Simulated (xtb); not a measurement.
# GFN2-xTB run of CH7OPSi (SMILES CO[SiH2]P)

We compute an optimisation with harmonic vibrations of CH7OPSi. 

The calculation is run with xtb 6.7.1.

2 further runs of the same task are left out: 2 set aside as unsound or not needed.

### Step 1. The system as given

The species is CH7OPSi (11 atoms), meant as a singlet with charge 0. SMILES: `CO[SiH2]P`. All atoms were displaced at random from a relaxed shape. The run starts from this shape.

Bond lengths: C1–O2 1.445 Å, O2–Si3 1.555 Å, Si3–P4 2.286 Å, C1–H5 1.116 Å, C1–H6 0.955 Å, C1–H7 1.154 Å, Si3–H8 1.549 Å, Si3–H9 1.385 Å, P4–H10 1.347 Å, P4–H11 1.318 Å. Some angles: C1–O2–Si3 133.8°, O2–Si3–P4 106.0°, O2–C1–H5 109.4°, O2–C1–H6 116.2°, O2–C1–H7 106.5°, O2–Si3–H8 96.1°, O2–Si3–H9 112.4°, P4–Si3–H8 114.8°, P4–Si3–H9 114.1°, Si3–P4–H10 96.7°.

### Step 2. An optimisation with harmonic vibrations at GFN2-xTB

mol.xyz reads:

```xyz
11
CH7OPSi
C      0.57921000     1.71874000    -0.20126000
O     -0.57525000     0.86455000    -0.36337000
Si    -1.00769000    -0.49083000     0.26346000
P      0.86699000    -1.79804000     0.29216000
H      1.47917000     1.09027000    -0.00114000
H      0.71123000     2.38250000    -0.87529000
H      0.40640000     2.32292000     0.76636000
H     -2.03882000    -0.85616000    -0.83286000
H     -1.60706000    -0.33311000     1.50159000
H      0.84770000    -2.12825000    -1.01382000
H      0.18093000    -2.85511000     0.67667000
```

Command:

```sh
$ xtb --ohess vtight --gfn 2 --chrg 0 -- mol.xyz > out.txt
```

Log:

```text
* xtb version 6.7.1
   ID    Z sym.   atoms
    1    6 C      1
    2    8 O      2
    3   14 Si     3
    4   15 P      4
    5    1 H      5-11

           -------------------------------------------------
          |                Calculation Setup                |
           -------------------------------------------------

          program call               : xtb --ohess vtight --gfn 2 --chrg 0 -- mol.xyz
          coordinate file            : mol.xyz
          omp threads                :                     1

           -------------------------------------------------
          |                 G F N 2 - x T B                 |
           -------------------------------------------------

      * Hamiltonian:
        H0-scaling (s, p, d)           1.850000    2.230000    2.230000
        zeta-weighting                 0.500000
      * Dispersion:
        s8                             2.700000
        a1                             0.520000
        a2                             5.000000
        s9                             5.000000
      * Repulsion:
        kExp                           1.500000    1.000000
        rExp                           1.000000
      * Coulomb:
        alpha                          2.000000
        third order                    shell-resolved
        anisotropic                    true
        a3                             3.000000
        a5                             4.000000
        cn-shift                       1.200000
        cn-exp                         4.000000
        max-rad                        5.000000

          ...................................................
          :                      SETUP                      :
          :.................................................:
          :  # basis functions                  35          :
          :  # atomic orbitals                  33          :
          :  # shells                           17          :
          :  # electrons                        26          :
          :  max. iterations                   250          :
          :  Hamiltonian                  GFN2-xTB          :
          :  restarted?                      false          :
          :  GBSA solvation                  false          :
          :  PC potential                    false          :
          :  electronic temp.          300.0000000     K    :
          :  accuracy                    1.0000000          :
          :  -> integral cutoff          0.2500000E+02      :
          :  -> integral neglect         0.1000000E-07      :
          :  -> SCF convergence          0.1000000E-05 Eh   :
          :  -> wf. convergence          0.1000000E-03 e    :
          :  Broyden damping             0.4000000          :
          :  net charge                          0          :
          :  unpaired electrons                  0          :
          ...................................................

 iter      E             dE          RMSdq      gap      omega  full diag
   1    -14.0895080 -0.140895E+02  0.771E+00    4.84       0.0  T
   2    -14.1829706 -0.934625E-01  0.387E+00    4.41       1.0  T
   3    -14.1850487 -0.207812E-02  0.266E+00    4.62       1.0  T
[... 8 lines of this table left out ...]
  12    -14.1890219 -0.997087E-10  0.198E-04    4.54     152.0  T

   *** convergence criteria satisfied after 12 iterations ***

         #    Occupation            Energy/Eh            Energy/eV
      -------------------------------------------------------------
         1        2.0000           -0.7744476             -21.0738
       ...           ...                  ...                  ...
         7        2.0000           -0.5239260             -14.2568
         8        2.0000           -0.4657010             -12.6724
         9        2.0000           -0.4606035             -12.5337
[... 8 lines of this table left out ...]
        18                         -0.1082150              -2.9447
       ...                                ...                  ...
        33                          1.1772248              32.0339
      -------------------------------------------------------------
                  HL-Gap            0.1669063 Eh            4.5418 eV
             Fermi-level           -0.2904207 Eh           -7.9027 eV

 SCC (total)                   0 d,  0 h,  0 min,  0.016 sec
 SCC setup                      ...        0 min,  0.000 sec (  1.140%)
 Dispersion                     ...        0 min,  0.000 sec (  0.541%)
 classical contributions        ...        0 min,  0.000 sec (  0.186%)
 integral evaluation            ...        0 min,  0.002 sec ( 14.408%)
 iterations                     ...        0 min,  0.008 sec ( 52.489%)
 molecular gradient             ...        0 min,  0.005 sec ( 29.567%)
 printout                       ...        0 min,  0.000 sec (  1.491%)

[... 3 lines left out ...]
         :: total energy             -14.030646601487 Eh    ::
[... 39 lines left out ...]
          :   energy convergence         0.1000000E-06 Eh   :
          :   grad. convergence          0.2000000E-03 Eh/α :
[... 26 lines left out ...]
 * total energy  :   -14.0306466 Eh     change       -0.2739320E-10 Eh
[... 16 lines left out ...]
 * total energy  :   -14.0577648 Eh     change       -0.2711820E-01 Eh
[... 16 lines left out ...]
 * total energy  :   -14.0614461 Eh     change       -0.3681255E-02 Eh
[... 16 lines left out ...]
 * total energy  :   -14.0617331 Eh     change       -0.2870838E-03 Eh
[... 16 lines left out ...]
 * total energy  :   -14.0618676 Eh     change       -0.1344722E-03 Eh
[... 16 lines left out ...]
 * total energy  :   -14.0619040 Eh     change       -0.3641882E-04 Eh
[... 18 lines left out ...]
 * total energy  :   -14.0619277 Eh     change       -0.2367251E-04 Eh
[... 18 lines left out ...]
 * total energy  :   -14.0619376 Eh     change       -0.9905859E-05 Eh
[... 18 lines left out ...]
 * total energy  :   -14.0619484 Eh     change       -0.1083351E-04 Eh
[... 17 lines left out ...]
 * total energy  :   -14.0619548 Eh     change       -0.6401152E-05 Eh
[... 18 lines left out ...]
 * total energy  :   -14.0619571 Eh     change       -0.2292439E-05 Eh
[... 18 lines left out ...]
 * total energy  :   -14.0619586 Eh     change       -0.1477974E-05 Eh
[... 18 lines left out ...]
 * total energy  :   -14.0619596 Eh     change       -0.1023289E-05 Eh
[... 17 lines left out ...]
 * total energy  :   -14.0619601 Eh     change       -0.4524760E-06 Eh
[... 15 lines left out ...]
 * total energy  :   -14.0619602 Eh     change       -0.8419220E-07 Eh
[... 4 lines left out ...]
   *** GEOMETRY OPTIMIZATION CONVERGED AFTER 15 ITERATIONS ***
[... 2 lines left out ...]
 total energy gain   :        -0.0313136 Eh      -19.6496 kcal/mol
[... 15 lines left out ...]
 final structure:
[... 35 lines left out ...]
          |                Final Singlepoint                |
[... 18 lines left out ...]
          :  -> SCF convergence          0.1000000E-05 Eh   :
          :  -> wf. convergence          0.1000000E-03 e    :
[... 10 lines left out ...]
   *** convergence criteria satisfied after 3 iterations ***
[... 28 lines left out ...]
         :: total energy             -14.061960171499 Eh    ::
[... 83 lines left out ...]
molecular dipole:
[... 20 lines left out ...]
 * 10 selected distances

     #   Z          #   Z                                           value/Å
     1   6 C        2   8 O                                       1.3960003
     2   8 O        3  14 Si                                      1.6200520
     3  14 Si       4  15 P                                       2.2491225 (max)
     1   6 C        5   1 H                                       1.0942186
     1   6 C        6   1 H                                       1.0908442 (min)
     1   6 C        7   1 H                                       1.0927059
     3  14 Si       8   1 H                                       1.4554129
     3  14 Si       9   1 H                                       1.4683622
     4  15 P       10   1 H                                       1.3838290
     4  15 P       11   1 H                                       1.3803827

 * 6 distinct bonds (by element types)

   Z      Z             #   av. dist./Å        max./Å        min./Å
   1 H    6 C           3     1.0925896     1.0942186     1.0908442
   6 C    8 O           1     1.3960003     1.3960003     1.3960003
   1 H   14 Si          2     1.4618876     1.4683622     1.4554129
   8 O   14 Si          1     1.6200520     1.6200520     1.6200520
   1 H   15 P           2     1.3821059     1.3838290     1.3803827
  14 Si  15 P           1     2.2491225     2.2491225     2.2491225

           -------------------------------------------------
          |               Frequency Printout                |
           -------------------------------------------------
 projected vibrational frequencies (cm⁻¹)
eigval :       -0.00    -0.00    -0.00     0.00     0.00     0.00
eigval :       75.00   101.59   110.00   158.24   287.60   442.04
eigval :      469.50   608.42   668.19   681.40   724.88   763.24
eigval :      795.31  1129.28  1133.52  1142.36  1160.26  1416.22
eigval :     1476.65  1482.48  2196.62  2309.16  2315.31  2399.84
eigval :     2934.97  2957.28  2988.96
 reduced masses (amu)
   1: 26.30   2: 21.88   3: 17.44   4: 15.91   5: 18.35   6: 24.80   7:  9.49   8:  8.63
   9:  1.72  10: 15.03  11: 15.16  12:  6.74  13: 23.90  14:  3.22  15:  3.31  16:  4.26
  17:  4.53  18:  5.31  19: 13.53  20:  4.65  21:  7.43  22:  1.99  23: 10.63  24:  2.38
  25:  1.57  26:  1.55  27:  1.87  28:  1.88  29:  1.84  30:  1.99  31:  1.80  32:  1.68
  33:  1.62
 IR intensities (km·mol⁻¹)
   1:  0.04   2:  0.02   3:  0.06   4:  0.02   5:  0.02   6:  0.04   7:  7.12   8:  5.67
   9:  0.49  10:  9.82  11:  8.19  12: 56.51  13: 21.12  14: 38.33  15:177.11  16: 15.43
  17: 59.28  18:305.34  19:224.67  20: 15.71  21: 56.11  22:  9.32  23:136.91  24:  1.25
  25:  2.84  26:  3.21  27:213.16  28:146.63  29:182.58  30:152.97  31: 35.96  32: 32.56
  33: 24.54
 Raman intensities (Ä⁴*amu⁻¹)
   1:  0.00   2:  0.00   3:  0.00   4:  0.00   5:  0.00   6:  0.00   7:  0.00   8:  0.00
   9:  0.00  10:  0.00  11:  0.00  12:  0.00  13:  0.00  14:  0.00  15:  0.00  16:  0.00
  17:  0.00  18:  0.00  19:  0.00  20:  0.00  21:  0.00  22:  0.00  23:  0.00  24:  0.00
  25:  0.00  26:  0.00  27:  0.00  28:  0.00  29:  0.00  30:  0.00  31:  0.00  32:  0.00
  33:  0.00
 output can be read by thermo (or use thermo option).
 writing <g98.out> molden fake output.
 recommended (thermochemical) frequency scaling factor: 1.0
           -------------------------------------------------
          |             Thermodynamic Functions             |
           -------------------------------------------------

c1  symmetry found (for desy threshold:  0.10E+00) used in thermo

          ...................................................
          :                      SETUP                      :
          :.................................................:
          :  # frequencies                          27      :
          :  # imaginary freq.                       0      :
          :  linear?                             false      :
          :  only rotor calc.                    false      :
          :  symmetry                               c1      :
          :  rotational number                       1      :
          :  scaling factor                  1.0000000      :
          :  rotor cutoff                   50.0000000 cm⁻¹ :
          :  imag. cutoff                  -20.0000000 cm⁻¹ :
          :.................................................:

    mode    ω/cm⁻¹     T·S(HO)/kcal·mol⁻¹    T·S(FR)/kcal·mol⁻¹   T·S(vib)
   ------------------------------------------------------------------------
       1     75.00    -1.19789 ( 83.50%)    -0.93606 ( 16.50%)    -1.15469
       2    101.59    -1.02072 ( 94.46%)    -0.84624 (  5.54%)    -1.01105
       3    110.00    -0.97460 ( 95.91%)    -0.82269 (  4.09%)    -0.96839
       4    158.24    -0.76647 ( 99.01%)    -0.71507 (  0.99%)    -0.76596
       5    287.60    -0.44366 ( 99.91%)    -0.53816 (  0.09%)    -0.44374
   ------------------------------------------------------------------------

   temp. (K)  partition function   enthalpy   heat capacity  entropy
                                   cal/mol     cal/K/mol   cal/K/mol   J/K/mol
 298.15  VIB   82.0                 2881.386     18.068     18.223
         ROT  0.137E+06              888.752      2.981     26.487
         INT  0.112E+08             3770.138     21.049     44.710
         TR   0.884E+27             1481.254      4.968     39.520
         TOT                        5251.3923    26.0168    84.2296   352.4167

       T/K    H(0)-H(T)+PV         H(T)/Eh          T*S/Eh         G(T)/Eh
   ------------------------------------------------------------------------
    298.15    0.836863E-02    0.833849E-01    0.400202E-01    0.433647E-01
   ------------------------------------------------------------------------

         :::::::::::::::::::::::::::::::::::::::::::::::::::::
         ::                  THERMODYNAMIC                  ::
         :::::::::::::::::::::::::::::::::::::::::::::::::::::
         :: total free energy         -14.018595501448 Eh   ::
         ::.................................................::
         :: total energy              -14.061960171505 Eh   ::
         :: zero point energy           0.075016251753 Eh   ::
         :: G(RRHO) w/o ZPVE           -0.031651581696 Eh   ::
         :: G(RRHO) contrib.            0.043364670058 Eh   ::
         :::::::::::::::::::::::::::::::::::::::::::::::::::::

optimized geometry written to: xtbopt.xyz

           -------------------------------------------------
          | TOTAL ENERGY              -14.061960171505 Eh   |
          | TOTAL ENTHALPY            -13.978575293358 Eh   |
          | TOTAL FREE ENERGY         -14.018595501448 Eh   |
          | GRADIENT NORM               0.000054101607 Eh/α |
          | HOMO-LUMO GAP               4.702046383426 eV   |
           -------------------------------------------------

------------------------------------------------------------------------
------------------------------------------------------------------------
 total:
 * wall-time:     0 d,  0 h,  0 min,  0.974 sec
 *  cpu-time:     0 d,  0 h,  0 min,  0.968 sec
 * ratio c/w:     0.994 speedup
 SCF:
 * wall-time:     0 d,  0 h,  0 min,  0.016 sec
 *  cpu-time:     0 d,  0 h,  0 min,  0.016 sec
 * ratio c/w:     1.000 speedup
 ANC optimizer:
 * wall-time:     0 d,  0 h,  0 min,  0.195 sec
 *  cpu-time:     0 d,  0 h,  0 min,  0.193 sec
 * ratio c/w:     0.989 speedup
 analytical hessian:
 * wall-time:     0 d,  0 h,  0 min,  0.740 sec
 *  cpu-time:     0 d,  0 h,  0 min,  0.736 sec
 * ratio c/w:     0.996 speedup
```

Standard error:

```text
normal termination of xtb
```

It also wrote xtbopt.xyz:

```text
11
 energy: -14.061960171499 gnorm: 0.000054123990 xtb: 6.7.1
C            0.55444020140423        1.72787353481797       -0.13110305402035
O           -0.56452780569365        0.94916458210219       -0.43166808211096
Si          -0.99541810895659       -0.48508724616545        0.18625026963210
P            0.82750301018262       -1.79390283020933        0.33628813877118
H            1.43779539075010        1.10125502332762        0.02493179652405
H            0.73368111582623        2.40221667061130       -0.96959867136963
H            0.37519937016978        2.31633355997747        0.77199907434229
H           -2.01010244926033       -0.85678596548854       -0.78867641738608
H           -1.51888245185343       -0.37570979585200        1.55376950119012
H            0.86931946073877       -2.12714609616493       -1.00616581745903
H            0.13380257638901       -2.94073024303154        0.66647395460589
```

Wall time 1.1 s (1 thread of Intel Xeon at 2.50GHz (Skylake/Cascade Lake), shared host).

### Step 3. Outcome

Level: GFN2-xTB.

| quantity | value |
| --- | --- |
| total energy at the end | -14.06196 Eh |
| dipole moment | 0.64 D |
| HOMO energy | -10.27 eV |
| LUMO energy | -5.57 eV |
| HOMO–LUMO gap | 4.70 eV |
| dispersion energy | -17.10 kJ/mol |
| mean polarisability (D4 model) | 73.9 bohr³ |
| lowest harmonic wavenumber | 75 cm⁻¹ |
| highest harmonic wavenumber | 2989 cm⁻¹ |
| zero-point energy | 197.0 kJ/mol |

In words: At the final geometry: Bond lengths: C1–O2 1.396 Å, O2–Si3 1.620 Å, Si3–P4 2.249 Å, C1–H5 1.094 Å, C1–H6 1.091 Å, C1–H7 1.093 Å, Si3–H8 1.455 Å, Si3–H9 1.468 Å, P4–H10 1.384 Å, P4–H11 1.380 Å. Some angles: C1–O2–Si3 128.7°, O2–Si3–P4 109.0°, O2–C1–H5 111.0°, O2–C1–H6 108.1°, O2–C1–H7 110.3°, O2–Si3–H8 99.0°, O2–Si3–H9 112.6°, P4–Si3–H8 117.5°, P4–Si3–H9 105.7°, Si3–P4–H10 95.7°. All 27 modes are real, so the shape is a minimum at this level.
